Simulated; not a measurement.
# SnS: the cost of one run

Method: DFT HSE06, scalar-relativistic, plane waves, PAW.

## Step 1: The system as given

It takes space group F-43m (No. 216, cubic). Conventional cell: a = 6.100 Å, b = 6.100 Å, c = 6.100 Å, α = 90.00°, β = 90.00°, γ = 90.00°. Around Sn (site symmetry -43m) lie 4 S at 2.64 Å. S (site symmetry -43m) has 4 Sn at 2.64 Å in its first shell of neighbours.

As a file:

```
Sn S
1.0
     0.00000    3.04980    3.04980
     3.04980    0.00000    3.04980
     3.04980    3.04980    0.00000
Sn S
1 1
Direct
  0.00000 0.00000 0.00000
  0.25000 0.25000 0.25000
```

The cell was made up by rule, so the compound may not exist in this form.

This is a trial structure, the zincblende prototype, and another one may lie lower.

## Step 2: Coarse point 1 of the search for the rest volume

Input file input.yaml:

```yaml
crystal:
  lattice:
    - [0.0, 3.049795062, 3.049795062]
    - [3.049795062, 0.0, 3.049795062]
    - [3.049795062, 3.049795062, 0.0]
  atoms:
    - { symbol: Sn, position: [0.0, 0.0, 0.0] }
    - { symbol: S, position: [0.25, 0.25, 0.25] }
basis:
  ecutwfc: 420
kpoints:
  mp_grid: { grid: [6, 6, 6] }
hamiltonian:
  xc: hse06
scf:
  occupations: { method: gaussian, width: 0.05 }
output:
  forces: true
  stress: true
  eigenvalues: true
```

Command:

```console
$ dft run input.yaml --threads 4 --pin off --max-ram 12288MiB --backend cpu --events-out ev --progress --plain --runs-dir out
```

What time and memory should one allow on 4 threads of Arm Neoverse V2, shared host?

About 12 s, with a peak of 1.5 GiB.
